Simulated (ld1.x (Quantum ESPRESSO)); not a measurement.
# Pseudopotential generation for I: TM, PBEsol, part 2 of 2

Do these settings give a usable potential? It is generated, then checked for transferability, scattering, ghosts and hardness.

ld1.x (Quantum ESPRESSO) 7.5; PBEsol, scalar-relativistic. Step numbers count through all parts.

**3. Configuration tests**

I.test.in

```
 &input
   title='I', zed=53., rel=1, dft='PBESOL', iswitch=2,
   config='[Kr] 4d10 5s2 5p5'
 /
 &test
   file_pseudo='I.UPF', nconf=8,
   configts(1)='4d10 5s2 5p5',
   configts(2)='4d10 5s2 5p4',
   configts(3)='4d10 5s2 5p3',
   configts(4)='4d10 5s2 5p2',
   configts(5)='4d10 5s2 5p5.3',
   configts(6)='4d10 5s2 5p1',
   configts(7)='4d9 5s2 5p6',
   configts(8)='4d9 5s2 5p5'
 /
```

Started as:

```sh
$ ld1.x < I.test.in > I.test.out
```

I.test.out, the pseudopotential blocks, each with the warnings that came before it:

```text
     ---------------------- Testing the pseudopotential ----------------------

     I
     scalar relativistic calculation

     atomic number is 53.00   valence charge is 17.00
     dft =PBESOL   lsd =0 sic =0 latt =0  beta=0.20 tr2=1.0E-14
     mesh =1247 r(mesh) =  99.95380 xmin = -7.00 dx = 0.01250

     n l     nl             e AE (Ry)        e PS (Ry)    De AE-PS (Ry)
     3 2     4D   1(10.00)       -3.69035       -3.69038        0.00003
     1 0     5S   1( 2.00)       -1.28241       -1.28242        0.00001
     2 1     5P   1( 5.00)       -0.52165       -0.52165        0.00000

     eps = 9.7E-15  iter =161

     Etot =  -14226.855743 Ry,   -7113.427871 Ha, -193566.233339 eV
     Etotps =  -219.012067 Ry,    -109.506034 Ha,   -2979.810977 eV

     Ekin =     143.711847 Ry,      71.855924 Ha,    1955.299294 eV
     Encl =    -338.728438 Ry,    -169.364219 Ha,   -4608.635177 eV
     Ehrt =     183.573613 Ry,      91.786807 Ha,    2497.646244 eV
     Ecxc =     -21.501853 Ry,     -10.750927 Ha,    -292.547617 eV
     Epseu=    -186.067237 Ry,     -93.033618 Ha,   -2531.573722 eV

     ---------------------- End of pseudopotential test ----------------------

     Warning: convergence not achieved
     ---------------------- Testing the pseudopotential ----------------------

     I
     scalar relativistic calculation

     atomic number is 53.00   valence charge is 17.00
     dft =PBESOL   lsd =0 sic =0 latt =0  beta=0.20 tr2=1.0E-14
     mesh =1247 r(mesh) =  99.95380 xmin = -7.00 dx = 0.01250

     n l     nl             e AE (Ry)        e PS (Ry)    De AE-PS (Ry)
     3 2     4D   1(10.00)       -4.39184       -4.38677       -0.00507  !
     1 0     5S   1( 2.00)       -1.93353       -1.93290       -0.00064
     2 1     5P   1( 4.00)       -1.13018       -1.12988       -0.00030

     eps = 9.7E-11  iter =201

     Etot =  -14226.036179 Ry,   -7113.018090 Ha, -193555.082609 eV
     Etotps =  -218.192407 Ry,    -109.096203 Ha,   -2968.658925 eV
     dEtot_ae =       0.819563 Ry
     dEtot_ps =       0.819661 Ry,   Delta E=      -0.000097 Ry

     Ekin =     143.417359 Ry,      71.708680 Ha,    1951.292578 eV
     Encl =    -326.821929 Ry,    -163.410964 Ha,   -4446.638866 eV
     Ehrt =     172.398400 Ry,      86.199200 Ha,    2345.599724 eV
     Ecxc =     -20.929853 Ry,     -10.464926 Ha,    -284.765150 eV
     Epseu=    -186.256385 Ry,     -93.128192 Ha,   -2534.147210 eV

     ---------------------- End of pseudopotential test ----------------------

     Warning: convergence not achieved
     ---------------------- Testing the pseudopotential ----------------------

     I
     scalar relativistic calculation

     atomic number is 53.00   valence charge is 17.00
     dft =PBESOL   lsd =0 sic =0 latt =0  beta=0.20 tr2=1.0E-14
     mesh =1247 r(mesh) =  99.95380 xmin = -7.00 dx = 0.01250

     n l     nl             e AE (Ry)        e PS (Ry)    De AE-PS (Ry)
     3 2     4D   1(10.00)       -5.18416       -5.17141       -0.01275  !
     1 0     5S   1( 2.00)       -2.65186       -2.65023       -0.00164
     2 1     5P   1( 3.00)       -1.80279       -1.80197       -0.00082

     eps = 4.8E-11  iter =201

     Etot =  -14224.574753 Ry,   -7112.287377 Ha, -193535.198896 eV
     Etotps =  -216.731114 Ry,    -108.365557 Ha,   -2948.777025 eV
     dEtot_ae =       2.280989 Ry
     dEtot_ps =       2.280953 Ry,   Delta E=       0.000036 Ry

     Ekin =     142.990466 Ry,      71.495233 Ha,    1945.484405 eV
     Encl =    -313.405502 Ry,    -156.702751 Ha,   -4264.099086 eV
     Ehrt =     160.566415 Ry,      80.283208 Ha,    2184.617371 eV
     Ecxc =     -20.284758 Ry,     -10.142379 Ha,    -275.988195 eV
     Epseu=    -186.597735 Ry,     -93.298867 Ha,   -2538.791520 eV

     ---------------------- End of pseudopotential test ----------------------

     Warning: convergence not achieved
     ---------------------- Testing the pseudopotential ----------------------

     I
     scalar relativistic calculation

     atomic number is 53.00   valence charge is 17.00
     dft =PBESOL   lsd =0 sic =0 latt =0  beta=0.20 tr2=1.0E-14
     mesh =1247 r(mesh) =  99.95380 xmin = -7.00 dx = 0.01250

     n l     nl             e AE (Ry)        e PS (Ry)    De AE-PS (Ry)
     3 2     4D   1(10.00)       -6.05132       -6.02851       -0.02281  !
     1 0     5S   1( 2.00)       -3.42221       -3.41927       -0.00294
     2 1     5P   1( 2.00)       -2.52540       -2.52387       -0.00153

     eps = 3.7E-12  iter =201

     Etot =  -14222.414945 Ry,   -7111.207473 Ha, -193505.813214 eV
     Etotps =  -214.571878 Ry,    -107.285939 Ha,   -2919.399125 eV
     dEtot_ae =       4.440797 Ry
     dEtot_ps =       4.440189 Ry,   Delta E=       0.000608 Ry

     Ekin =     142.449111 Ry,      71.224556 Ha,    1938.118892 eV
     Encl =    -298.759884 Ry,    -149.379942 Ha,   -4064.835296 eV
     Ehrt =     148.436924 Ry,      74.218462 Ha,    2019.587238 eV
     Ecxc =     -19.593236 Ry,      -9.796618 Ha,    -266.579559 eV
     Epseu=    -187.104793 Ry,     -93.552397 Ha,   -2545.690400 eV

     ---------------------- End of pseudopotential test ----------------------

     Warning: convergence not achieved
     ---------------------- Testing the pseudopotential ----------------------

     I
     scalar relativistic calculation

     atomic number is 53.00   valence charge is 17.00
     dft =PBESOL   lsd =0 sic =0 latt =0  beta=0.20 tr2=1.0E-14
     mesh =1247 r(mesh) =  99.95380 xmin = -7.00 dx = 0.01250

     n l     nl             e AE (Ry)        e PS (Ry)    De AE-PS (Ry)
     3 2     4D   1(10.00)       -3.50157       -3.50261        0.00104
     1 0     5S   1( 2.00)       -1.10389       -1.10402        0.00013
     2 1     5P   1( 5.30)       -0.35491       -0.35496        0.00005

     eps = 9.7E-12  iter =201

     Etot =  -14226.986977 Ry,   -7113.493489 Ha, -193568.018880 eV
     Etotps =  -219.143349 Ry,    -109.571675 Ha,   -2981.597160 eV
     dEtot_ae =      -0.131235 Ry
     dEtot_ps =      -0.131282 Ry,   Delta E=       0.000047 Ry

     Ekin =     143.771022 Ry,      71.885511 Ha,    1956.104400 eV
     Encl =    -341.937225 Ry,    -170.968613 Ha,   -4652.292952 eV
     Ehrt =     186.713948 Ry,      93.356974 Ha,    2540.372682 eV
     Ecxc =     -21.653544 Ry,     -10.826772 Ha,    -294.611477 eV
     Epseu=    -186.037550 Ry,     -93.018775 Ha,   -2531.169813 eV

     ---------------------- End of pseudopotential test ----------------------

     Warning: convergence not achieved
     ---------------------- Testing the pseudopotential ----------------------

     I
     scalar relativistic calculation

     atomic number is 53.00   valence charge is 17.00
     dft =PBESOL   lsd =0 sic =0 latt =0  beta=0.20 tr2=1.0E-14
     mesh =1247 r(mesh) =  99.95380 xmin = -7.00 dx = 0.01250

     n l     nl             e AE (Ry)        e PS (Ry)    De AE-PS (Ry)
     3 2     4D   1(10.00)       -6.98315       -6.94819       -0.03495  !
     1 0     5S   1( 2.00)       -4.23395       -4.22942       -0.00452
     2 1     5P   1( 1.00)       -3.28763       -3.28521       -0.00241

     eps = 6.8E-11  iter =201

     Etot =  -14219.512137 Ry,   -7109.756068 Ha, -193466.318488 eV
     Etotps =  -211.670216 Ry,    -105.835108 Ha,   -2879.920002 eV
     dEtot_ae =       7.343606 Ry
     dEtot_ps =       7.341851 Ry,   Delta E=       0.001755 Ry

     Ekin =     141.810457 Ry,      70.905229 Ha,    1929.429561 eV
     Encl =    -283.063063 Ry,    -141.531532 Ha,   -3851.269175 eV
     Ehrt =     136.251170 Ry,      68.125585 Ha,    1853.791613 eV
     Ecxc =     -18.877133 Ry,      -9.438567 Ha,    -256.836481 eV
     Epseu=    -187.791647 Ry,     -93.895823 Ha,   -2555.035520 eV

     ---------------------- End of pseudopotential test ----------------------

     Warning: convergence not achieved
     ---------------------- Testing the pseudopotential ----------------------

     I
     scalar relativistic calculation

     atomic number is 53.00   valence charge is 17.00
     dft =PBESOL   lsd =0 sic =0 latt =0  beta=0.20 tr2=1.0E-14
     mesh =1247 r(mesh) =  99.95380 xmin = -7.00 dx = 0.01250

     n l     nl             e AE (Ry)        e PS (Ry)    De AE-PS (Ry)
     3 2     4D   1( 9.00)       -4.16384       -4.23143        0.06759  !
     1 0     5S   1( 2.00)       -1.41603       -1.41644        0.00041
     2 1     5P   1( 6.00)       -0.59924       -0.59513       -0.00411

     eps = 4.4E-12  iter =201

     Etot =  -14223.490447 Ry,   -7111.745223 Ha, -193520.446154 eV
     Etotps =  -215.609673 Ry,    -107.804837 Ha,   -2933.519046 eV
     dEtot_ae =       3.365296 Ry
     dEtot_ps =       3.402394 Ry,   Delta E=      -0.037098 Ry

     Ekin =     134.850690 Ry,      67.425345 Ha,    1834.737102 eV
     Encl =    -335.772091 Ry,    -167.886045 Ha,   -4568.412025 eV
     Ehrt =     177.533076 Ry,      88.766538 Ha,    2415.460556 eV
     Ecxc =     -20.770347 Ry,     -10.385173 Ha,    -282.594962 eV
     Epseu=    -171.451002 Ry,     -85.725501 Ha,   -2332.709716 eV

     ---------------------- End of pseudopotential test ----------------------

     Warning: convergence not achieved
     ---------------------- Testing the pseudopotential ----------------------

     I
     scalar relativistic calculation

     atomic number is 53.00   valence charge is 17.00
     dft =PBESOL   lsd =0 sic =0 latt =0  beta=0.20 tr2=1.0E-14
     mesh =1247 r(mesh) =  99.95380 xmin = -7.00 dx = 0.01250

     n l     nl             e AE (Ry)        e PS (Ry)    De AE-PS (Ry)
     3 2     4D   1( 9.00)       -4.89000       -4.94911        0.05911  !
     1 0     5S   1( 2.00)       -2.09185       -2.08950       -0.00235
     2 1     5P   1( 5.00)       -1.23507       -1.22829       -0.00677  !

     eps = 2.2E-12  iter =201

     Etot =  -14222.579334 Ry,   -7111.289667 Ha, -193508.049836 eV
     Etotps =  -214.703726 Ry,    -107.351863 Ha,   -2921.193015 eV
     dEtot_ae =       4.276409 Ry
     dEtot_ps =       4.308341 Ry,   Delta E=      -0.031932 Ry

     Ekin =     134.530954 Ry,      67.265477 Ha,    1830.386874 eV
     Encl =    -323.522848 Ry,    -161.761424 Ha,   -4401.752591 eV
     Ehrt =     166.059336 Ry,      83.029668 Ha,    2259.352366 eV
     Ecxc =     -20.156837 Ry,     -10.078419 Ha,    -274.247743 eV
     Epseu=    -171.614331 Ry,     -85.807165 Ha,   -2334.931922 eV

     ---------------------- End of pseudopotential test ----------------------
```

The tests as a table, with energies relative to 4d10 5s2 5p5. A star marks tests that logged a warning.

```tsv
valence configuration	charge	ΔE all-electron (eV)	error AE − PS (meV)
4d10 5s2 5p4 *	+1	11.151	-1.3
4d10 5s2 5p3 *	+2	31.034	+0.5
4d10 5s2 5p2 *	+3	60.420	+8.3
4d10 5s2 5p5.3 *	-0.3	-1.786	+0.6
4d10 5s2 5p1 *	+4	99.915	+24
4d9 5s2 5p6 *	0	45.787	-505
4d9 5s2 5p5 *	+1	58.184	-434
```

**4. Does it scatter like the atom?**

Taken from the files of the generation run. The phase is arctan(r·u′/u) with u = r·R, unwrapped, with energies in Ry. A pole is an energy at which the radial function vanishes at the test radius. The pseudo phase is shifted by a multiple of π to meet the all-electron one at the reference energy. Levels narrower than the energy grid can be missing from the poles. The last column is the largest difference on the grid between −1 and +1 Ry.

| channel | radius (bohr) | reference (Ry) | poles AE | poles PS | window around the reference with phases within 0.05 rad (Ry) | largest difference near zero (rad) |
| --- | --- | --- | --- | --- | --- | --- |
| s | 2.19 | -1.28 | 0.78 | 0.72 | below 3.3 | 0.006 |
| p | 2.19 | -0.52 | 2.49 | 2.36 | the whole range | 0.005 |
| d | 2.19 | -3.69 | -3.60 | -3.60 | below -0.2 | 0.207 |

Phases (rad) along the scan:

| E (Ry) | d AE | d PS | s AE | s PS |
| --- | --- | --- | --- | --- |
| -6.00 | 1.372 | 1.373 | 1.340 | 1.339 |
| -5.48 | 1.359 | 1.360 | 1.322 | 1.321 |
| -4.96 | 1.340 | 1.342 | 1.299 | 1.298 |
| -4.44 | 1.306 | 1.308 | 1.268 | 1.267 |
| -3.92 | 1.112 | 1.117 | 1.225 | 1.223 |
| -3.40 | -1.705 | -1.703 | 1.159 | 1.156 |
| -2.88 | -1.784 | -1.780 | 1.043 | 1.040 |
| -2.36 | -1.822 | -1.815 | 0.795 | 0.790 |
| -1.84 | -1.858 | -1.848 | 0.129 | 0.125 |
| -1.32 | -1.901 | -1.885 | -0.829 | -0.829 |
| -0.80 | -1.958 | -1.933 | -1.245 | -1.246 |
| -0.28 | -2.044 | -1.998 | -1.416 | -1.419 |
| 0.24 | -2.186 | -2.095 | -1.509 | -1.513 |
| 0.76 | -2.462 | -2.255 | -1.569 | -1.575 |
| 1.28 | -3.034 | -2.552 | -1.614 | -1.623 |
| 1.80 | -3.770 | -3.094 | -1.653 | -1.666 |
| 2.32 | -4.197 | -3.726 | -1.689 | -1.709 |
| 2.84 | -4.403 | -4.121 | -1.726 | -1.757 |
| 3.36 | -4.517 | -4.329 | -1.768 | -1.820 |
| 3.88 | -4.590 | -4.448 | -1.820 | -1.914 |
| 4.40 | -4.642 | -4.525 | -1.890 | -2.088 |
| 4.92 | -4.681 | -4.578 | -1.998 | -2.509 |

**5. Cutoff and ghost test in a Bessel basis**

A separate test, outside the generator: the pseudo-atom's Hamiltonian at the reference potential is diagonalised in spherical Bessel functions j_l(qr) that vanish at 20 bohr, with q² up to the cutoff.

All-electron valence levels (Ry): 5p -0.5216, 4d -3.6904, 5s -1.2824. The lowest levels of each channel (Ry) by cutoff; the last column sums, over occupied levels, occupation times the distance from the level at 400 Ry. A positive value at high cutoff is not a bound level.

| cutoff (Ry) | p #1 | d #1 | s #1 | f #1 | Σ f·Δε (mRy) |
| --- | --- | --- | --- | --- | --- |
| 8 | -0.4931 | 0.0131 | -1.2038 | 0.1157 | 37335.0 |
| 15 | -0.5183 | -0.0994 | -1.2673 | 0.1157 | 35957.1 |
| 21 | -0.5209 | -0.3455 | -1.2697 | 0.1157 | 33478.1 |
| 35 | -0.5215 | -1.6661 | -1.2811 | 0.1157 | 20247.1 |
| 45 | -0.5216 | -2.6155 | -1.2817 | 0.1157 | 10750.3 |
| 60 | -0.5216 | -3.3606 | -1.2821 | 0.1157 | 3298.7 |
| 80 | -0.5216 | -3.6142 | -1.2824 | 0.1157 | 762.2 |
| 110 | -0.5216 | -3.6850 | -1.2824 | 0.1157 | 54.3 |
| 140 | -0.5216 | -3.6901 | -1.2824 | 0.1157 | 2.6 |
| 160 | -0.5216 | -3.6903 | -1.2824 | 0.1157 | 1.0 |
| 200 | -0.5216 | -3.6903 | -1.2824 | 0.1157 | 0.8 |
| 400 | -0.5216 | -3.6904 | -1.2824 | 0.1157 | 0.0 |

The sum stays within 10 mRy from 140 Ry and within 1 mRy from 160 Ry. The sum leaves out empty levels, which can need more. Ghost test: no level below the all-electron spectrum of its channel (p, d, s, f tested).

**6. Results**

This closing draws on all 2 parts.

| quantity | value |
| --- | --- |
| cutoffs for 10 and 1 mRy, occupied levels | 140 Ry and 160 Ry |
| bound ghosts | none found |
| largest test error (AE − PS) | -505 meV, for 4d9 5s2 5p6 (one of 7 tests with a warning) |
| largest phase difference near zero energy, channels read | 0.207 rad |

In words: By total energies transferability is poor: the largest error is 505 meV on 45.8 eV, for 4d9 5s2 5p6. That test lies far up in energy; among those under 40 eV, nearer to bonding, the largest error is 1.3 meV. By its cutoff, 140 Ry for the looser tolerance, it is very hard. The slowest occupied level is 4d: taken alone it needs 140 Ry to come within 1 mRy, against 40 Ry for 5s. The Bessel-basis test finds no level below the valence levels. 

Timing: the calculation behind this took 4.7 s on one thread of Arm Neoverse N1. The machine was shared, so the time is rough.
